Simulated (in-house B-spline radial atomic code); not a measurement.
# Cf³⁰⁺: excited configurations in jj coupling

Wanted: excitation energies of Cf³⁰⁺ as differences of total energies (ΔSCF).

The numbers are computed with in-house B-spline radial atomic code version 1 (Dirac-Hartree-Fock, average of configuration, Fermi nucleus, basis-set limit), except any that are marked as measured or tabulated.

**1. Starting point**

```
element       : californium (Z = 98)
charge        : +30
electrons     : 68
configuration : 1s2 2s2 2p6 3s2 3p6 3d10 4s2 4p6 4d10 4f14 5s2 5p6
Hamiltonian   : Dirac-Coulomb
nucleus       : Fermi, rms radius 5.843 fm
```

Settings, as recorded:

```ini
Z = 98
electrons = 68.0
configuration = 1s2 2s2 2p6 3s2 3p6 3d10 4s2 4p6 4d10 4f14 5s2 5p6
hamiltonian = dirac
method = hf
spin_polarised = False
nucleus = fermi
rms_radius = 5.843482606682491
mass_number = 251
atomic_mass = 251.079587171
speed_of_light = 137.035999084
```

This reference run was done before. Its total energy is -32683.002046 hartree, and its levels are (the highest eight at most):

```tsv
orbital	occupation	energy (eV)	<r> (bohr)
4p3/2	4	-2146.94	0.3197
4d3/2	4	-1844.50	0.3137
4d5/2	6	-1781.69	0.3240
4f5/2	6	-1387.71	0.3051
4f7/2	8	-1370.46	0.3100
5s1/2	2	-1198.91	0.5598
5p1/2	2	-1109.84	0.5701
5p3/2	4	-1005.10	0.6262
```

**2. Configuration 1s2 2s2 2p6 3s2 3p6 3d10 4s2 4p6 4d10 4f14 5s2 5p-2 5p+3 6f+1**

In configurations, a minus sign after the shell means j = l − 1/2 and a plus sign j = l + 1/2; the count of electrons follows.

Settings: those of step 1 with these lines changed.

```diff
@@ -2,3 +2,3 @@
 electrons = 68.0
-configuration = 1s2 2s2 2p6 3s2 3p6 3d10 4s2 4p6 4d10 4f14 5s2 5p6
+configuration = 1s2 2s2 2p6 3s2 3p6 3d10 4s2 4p6 4d10 4f14 5s2 5p-2 5p+3 6f+1
 hamiltonian = dirac
```

From the run's result record (rounded, not every field):

```text
status: converged
iterations: 9
energy [hartree]: {"total": -32662.9001671, "kinetic": 41532.1476117, "nuclear": -83478.2428678, "coulomb": 9770.99347235, "exact_exchange": -487.798383408}
breit [hartree]: {"gaunt": 52.80018, "retardation": -5.505865, "frequency_dependence": -1.365646}
qed [hartree]: {"self_energy": 44.86715, "uehling": -12.39211, "wichmann_kroll": 0.7058773}
recoil [hartree]: 0.03947399
total_with_corrections [hartree]: -32583.7511076
orbitals [hartree, bohr; first row names the columns]:
  - ["name", "occ", "eps", "<r>"]
  - ["1s1/2", 2.0, -5029.8934, 0.0124]
  - ["2s1/2", 2.0, -996.54612, 0.051137]
  - ["2p1/2", 2.0, -963.37251, 0.041056]
  - ["2p3/2", 4.0, -769.58196, 0.052096]
  - ["3s1/2", 2.0, -283.59877, 0.13334]
  - ["3p1/2", 2.0, -268.48707, 0.12485]
  - ["3p3/2", 4.0, -222.55153, 0.14448]
  - ["3d3/2", 4.0, -199.15699, 0.12428]
  - ["3d5/2", 6.0, -190.25585, 0.12998]
  - ["4s1/2", 2.0, -99.210149, 0.28687]
  - ["4p1/2", 2.0, -92.198398, 0.28406]
  - ["4p3/2", 4.0, -79.504, 0.3199]
  - ["4d3/2", 4.0, -68.416474, 0.31343]
  - ["4d5/2", 6.0, -66.098965, 0.32369]
  - ["4f5/2", 6.0, -51.630291, 0.30474]
  - ["4f7/2", 8.0, -50.998657, 0.3095]
  - ["5s1/2", 2.0, -44.445306, 0.55772]
  - ["5p1/2", 2.0, -41.24538, 0.568]
  - ["5p3/2", 3.0, -37.383985, 0.62309]
  - ["6f7/2", 1.0, -16.815237, 1.2013]
sum_r [bohr^k]: {"-1": 852.0654, "1": 18.03265, "2": 8.268153}
energy_minus_base [hartree]: 20.1018791
energy_minus_base_with_corrections [hartree]: 20.0631466
```

It took 2.2 s on 1 thread, shared host.

energy_minus_base is the energy less that of the reference run.

**3. Configuration 1s2 2s2 2p6 3s2 3p6 3d10 4s2 4p6 4d10 4f14 5s2 5p-1 5p+4 5d-1**

Settings: those of step 2 with these lines changed.

```diff
@@ -2,3 +2,3 @@
 electrons = 68.0
-configuration = 1s2 2s2 2p6 3s2 3p6 3d10 4s2 4p6 4d10 4f14 5s2 5p-2 5p+3 6f+1
+configuration = 1s2 2s2 2p6 3s2 3p6 3d10 4s2 4p6 4d10 4f14 5s2 5p-1 5p+4 5d-1
 hamiltonian = dirac
```

From the record:

```text
status: converged
iterations: 9
energy [hartree]: {"total": -32674.6507191, "kinetic": 41533.5870491, "nuclear": -83524.3338684, "coulomb": 9804.39186398, "exact_exchange": -488.295763841}
breit [hartree]: {"gaunt": 52.79305, "retardation": -5.509359, "frequency_dependence": -1.372782}
qed [hartree]: {"self_energy": 44.86246, "uehling": -12.38813, "wichmann_kroll": 0.70562}
recoil [hartree]: 0.03953395
total_with_corrections [hartree]: -32595.5203255
orbitals [hartree, bohr; first row names the columns]:
  - ["name", "occ", "eps", "<r>"]
  - ["1s1/2", 2.0, -5029.3564, 0.0124]
  - ["2s1/2", 2.0, -995.96496, 0.051138]
  - ["2p1/2", 2.0, -962.76691, 0.041059]
  - ["2p3/2", 4.0, -769.00567, 0.052096]
  - ["3s1/2", 2.0, -283.07868, 0.13335]
  - ["3p1/2", 2.0, -267.93323, 0.12488]
  - ["3p3/2", 4.0, -222.04304, 0.14447]
  - ["3d3/2", 4.0, -198.63797, 0.12429]
  - ["3d5/2", 6.0, -189.72388, 0.12999]
  - ["4s1/2", 2.0, -98.737559, 0.28686]
  - ["4p1/2", 2.0, -91.680344, 0.28444]
  - ["4p3/2", 4.0, -79.050747, 0.31952]
  - ["4d3/2", 4.0, -67.952279, 0.31336]
  - ["4d5/2", 6.0, -65.628202, 0.32384]
  - ["4f5/2", 6.0, -51.155281, 0.30491]
  - ["4f7/2", 8.0, -50.518597, 0.30979]
  - ["5s1/2", 2.0, -44.052142, 0.55953]
  - ["5p1/2", 1.0, -41.040127, 0.56944]
  - ["5p3/2", 4.0, -36.999526, 0.62565]
  - ["5d3/2", 1.0, -32.424223, 0.65119]
sum_r [bohr^k]: {"-1": 852.5357, "1": 17.55631, "2": 7.209508}
energy_minus_base [hartree]: 8.35132714
energy_minus_base_with_corrections [hartree]: 8.29392868
```

It took 2.3 s on 1 thread, shared host.

Radial density 4πr²n(r) and radial functions P(r) = rR(r):

```tsv
r (bohr)	4πr²n	5p3/2	5d3/2
0.00122	41.21	0.0063	0.0002
0.00181	64.01	0.0128	0.0005
0.00269	93.98	0.0257	0.0011
0.00400	126.9	0.0503	0.0027
0.00594	152.1	0.0954	0.0068
0.00884	156.7	0.1722	0.0170
0.0131	142.2	0.2858	0.0418
0.0195	140.8	0.4193	0.0994
0.0290	176.1	0.4883	0.2175
0.0432	188.7	0.3295	0.4141
0.0642	155.5	-0.1577	0.6165
0.0954	182.3	-0.6445	0.5645
0.142	157.3	-0.3276	-0.0426
0.211	122.4	0.7269	-0.8231
0.314	122.8	0.6459	-0.5380
0.466	47.33	-0.9868	0.9008
0.693	18.10	-1.4726	1.4599
1.03	1.581	-0.4855	0.5909
1.53	0.008104	-0.0332	0.0559
2.28	7.389e-07	-0.0003	0.0007
```

Clear maxima of the radial density (full grid of the record): 0.0073, 0.035, 0.12, 0.26 bohr.

**4. Configuration 1s2 2s2 2p6 3s2 3p6 3d10 4s2 4p6 4d10 4f-5 4f+8 5s2 5p6 6g+1**

Settings: those of step 3 with these lines changed.

```diff
@@ -2,3 +2,3 @@
 electrons = 68.0
-configuration = 1s2 2s2 2p6 3s2 3p6 3d10 4s2 4p6 4d10 4f14 5s2 5p-1 5p+4 5d-1
+configuration = 1s2 2s2 2p6 3s2 3p6 3d10 4s2 4p6 4d10 4f-5 4f+8 5s2 5p6 6g+1
 hamiltonian = dirac
```

From the record:

```text
status: converged
iterations: 9
energy [hartree]: {"total": -32646.655852, "kinetic": 41520.1824768, "nuclear": -83388.3238598, "coulomb": 9706.6612784, "exact_exchange": -485.175747425}
breit [hartree]: {"gaunt": 52.82557, "retardation": -5.513633, "frequency_dependence": -1.372167}
qed [hartree]: {"self_energy": 44.88359, "uehling": -12.39334, "wichmann_kroll": 0.7059558}
recoil [hartree]: 0.03951227
total_with_corrections [hartree]: -32567.4803573
orbitals [hartree, bohr; first row names the columns]:
  - ["name", "occ", "eps", "<r>"]
  - ["1s1/2", 2.0, -5030.8562, 0.012401]
  - ["2s1/2", 2.0, -997.66813, 0.051141]
  - ["2p1/2", 2.0, -964.45122, 0.04106]
  - ["2p3/2", 4.0, -770.71612, 0.0521]
  - ["3s1/2", 2.0, -284.83322, 0.13332]
  - ["3p1/2", 2.0, -269.68306, 0.12482]
  - ["3p3/2", 4.0, -223.78944, 0.14442]
  - ["3d3/2", 4.0, -200.31385, 0.12421]
  - ["3d5/2", 6.0, -191.50054, 0.12995]
  - ["4s1/2", 2.0, -100.12674, 0.2861]
  - ["4p1/2", 2.0, -93.048833, 0.28325]
  - ["4p3/2", 4.0, -80.350643, 0.31834]
  - ["4d3/2", 4.0, -69.124461, 0.31211]
  - ["4d5/2", 6.0, -66.930354, 0.32211]
  - ["4f5/2", 5.0, -52.494066, 0.30237]
  - ["4f7/2", 8.0, -51.909027, 0.30707]
  - ["5s1/2", 2.0, -44.932216, 0.55513]
  - ["5p1/2", 2.0, -41.628432, 0.56492]
  - ["5p3/2", 4.0, -37.694701, 0.6199]
  - ["6g9/2", 1.0, -14.429421, 1.2655]
sum_r [bohr^k]: {"-1": 851.1479, "1": 18.33488, "2": 8.717957}
energy_minus_base [hartree]: 36.3461942
energy_minus_base_with_corrections [hartree]: 36.3338969
```

Run time: 2.5 s. Hardware: 1 thread, shared host.

**5. 1s2 2s2 2p6 3s2 3p6 3d10 4s2 4p6 4d10 4f14 5s2 5p-1 5p+4 7f+1**

Settings: those of step 4 with these lines changed.

```diff
@@ -2,3 +2,3 @@
 electrons = 68.0
-configuration = 1s2 2s2 2p6 3s2 3p6 3d10 4s2 4p6 4d10 4f-5 4f+8 5s2 5p6 6g+1
+configuration = 1s2 2s2 2p6 3s2 3p6 3d10 4s2 4p6 4d10 4f14 5s2 5p-1 5p+4 7f+1
 hamiltonian = dirac
```

From the record:

```text
status: converged
iterations: 9
energy [hartree]: {"total": -32654.1412323, "kinetic": 41512.1789877, "nuclear": -83422.8028352, "coulomb": 9743.92031871, "exact_exchange": -487.437703555}
breit [hartree]: {"gaunt": 52.76569, "retardation": -5.505815, "frequency_dependence": -1.373349}
qed [hartree]: {"self_energy": 44.86568, "uehling": -12.38884, "wichmann_kroll": 0.7056596}
recoil [hartree]: 0.03952259
total_with_corrections [hartree]: -32575.0326829
orbitals [hartree, bohr; first row names the columns]:
  - ["name", "occ", "eps", "<r>"]
  - ["1s1/2", 2.0, -5030.4037, 0.0124]
  - ["2s1/2", 2.0, -996.99281, 0.051136]
  - ["2p1/2", 2.0, -963.79158, 0.041057]
  - ["2p3/2", 4.0, -770.03762, 0.052094]
  - ["3s1/2", 2.0, -284.02901, 0.13333]
  - ["3p1/2", 2.0, -268.88493, 0.12487]
  - ["3p3/2", 4.0, -222.98951, 0.14445]
  - ["3d3/2", 4.0, -199.57905, 0.12428]
  - ["3d5/2", 6.0, -190.68497, 0.12997]
  - ["4s1/2", 2.0, -99.613048, 0.28675]
  - ["4p1/2", 2.0, -92.543166, 0.28435]
  - ["4p3/2", 4.0, -79.91594, 0.3193]
  - ["4d3/2", 4.0, -68.788462, 0.31314]
  - ["4d5/2", 6.0, -66.49385, 0.32351]
  - ["4f5/2", 6.0, -52.013296, 0.30439]
  - ["4f7/2", 8.0, -51.390759, 0.30928]
  - ["5s1/2", 2.0, -44.740228, 0.55751]
  - ["5p1/2", 1.0, -41.635952, 0.56686]
  - ["5p3/2", 4.0, -37.652244, 0.62268]
  - ["7f7/2", 1.0, -11.895604, 1.7713]
sum_r [bohr^k]: {"-1": 851.4997, "1": 18.64615, "2": 10.23636}
energy_minus_base [hartree]: 28.8608139
energy_minus_base_with_corrections [hartree]: 28.7815713
```

It took 2.2 s on 1 thread, shared host.

**6. Configuration 1s2 2s2 2p6 3s2 3p6 3d10 4s2 4p6 4d10 4f-6 4f+7 5s2 5p6 9f+1**

Settings: those of step 5 with these lines changed.

```diff
@@ -2,3 +2,3 @@
 electrons = 68.0
-configuration = 1s2 2s2 2p6 3s2 3p6 3d10 4s2 4p6 4d10 4f14 5s2 5p-1 5p+4 7f+1
+configuration = 1s2 2s2 2p6 3s2 3p6 3d10 4s2 4p6 4d10 4f-6 4f+7 5s2 5p6 9f+1
 hamiltonian = dirac
```

From the record:

```text
status: converged
iterations: 9
energy [hartree]: {"total": -32639.7342941, "kinetic": 41514.6317372, "nuclear": -83342.4474839, "coulomb": 9673.15641205, "exact_exchange": -485.074959417}
breit [hartree]: {"gaunt": 52.84376, "retardation": -5.513744, "frequency_dependence": -1.371904}
qed [hartree]: {"self_energy": 44.8817, "uehling": -12.39337, "wichmann_kroll": 0.7059579}
recoil [hartree]: 0.0395043
total_with_corrections [hartree]: -32560.5423908
orbitals [hartree, bohr; first row names the columns]:
  - ["name", "occ", "eps", "<r>"]
  - ["1s1/2", 2.0, -5031.325, 0.012401]
  - ["2s1/2", 2.0, -998.13835, 0.051141]
  - ["2p1/2", 2.0, -964.92246, 0.04106]
  - ["2p3/2", 4.0, -771.18493, 0.0521]
  - ["3s1/2", 2.0, -285.32094, 0.13332]
  - ["3p1/2", 2.0, -270.21575, 0.12485]
  - ["3p3/2", 4.0, -224.25048, 0.14442]
  - ["3d3/2", 4.0, -200.89159, 0.12428]
  - ["3d5/2", 6.0, -191.92205, 0.12991]
  - ["4s1/2", 2.0, -100.64914, 0.28611]
  - ["4p1/2", 2.0, -93.653384, 0.28324]
  - ["4p3/2", 4.0, -80.837237, 0.31835]
  - ["4d3/2", 4.0, -69.792331, 0.31193]
  - ["4d5/2", 6.0, -67.355269, 0.3222]
  - ["4f5/2", 6.0, -53.066898, 0.30227]
  - ["4f7/2", 7.0, -52.384617, 0.30706]
  - ["5s1/2", 2.0, -45.419784, 0.55461]
  - ["5p1/2", 2.0, -42.124859, 0.56419]
  - ["5p3/2", 4.0, -38.162003, 0.61915]
  - ["9f7/2", 1.0, -6.8815562, 3.1933]
sum_r [bohr^k]: {"-1": 850.6798, "1": 20.25177, "2": 18.32721}
energy_minus_base [hartree]: 43.2677521
energy_minus_base_with_corrections [hartree]: 43.2718634
```

It took 6.5 s on 1 thread, shared host.

**7. The excitation energies**

| net move | configuration | energy above the reference (eV) | with Breit, QED, recoil (eV) | largest <r> (bohr) |
| --- | --- | --- | --- | --- |
| 5p1/2 → 5d3/2 | 1s2 2s2 2p6 3s2 3p6 3d10 4s2 4p6 4d10 4f14 5s2 5p-1 5p+4 5d-1 | 227.25 | 225.69 | 0.651 |
| 5p3/2 → 6f7/2 | 1s2 2s2 2p6 3s2 3p6 3d10 4s2 4p6 4d10 4f14 5s2 5p-2 5p+3 6f+1 | 547.00 | 545.95 | 1.20 |
| 5p1/2 → 7f7/2 | 1s2 2s2 2p6 3s2 3p6 3d10 4s2 4p6 4d10 4f14 5s2 5p-1 5p+4 7f+1 | 785.34 | 783.19 | 1.77 |
| 4f5/2 → 6g9/2 | 1s2 2s2 2p6 3s2 3p6 3d10 4s2 4p6 4d10 4f-5 4f+8 5s2 5p6 6g+1 | 989.03 | 988.70 | 1.27 |
| 4f7/2 → 9f7/2 | 1s2 2s2 2p6 3s2 3p6 3d10 4s2 4p6 4d10 4f-6 4f+7 5s2 5p6 9f+1 | 1177.38 | 1177.49 | 3.19 |

The energies run from 227.25 eV (5p1/2 → 5d3/2) to 1177.38 eV (4f7/2 → 9f7/2). 1 of them lies more than 2 % above the ionisation threshold that Koopmans' theorem gives (1005.10 eV), where such states can decay by emitting an electron. Two partly filled shells share a symmetry and can mix in the average, which may lower the energy, for: 4f7/2 → 9f7/2. These are averages over configurations, without correlation, not spectroscopic levels.
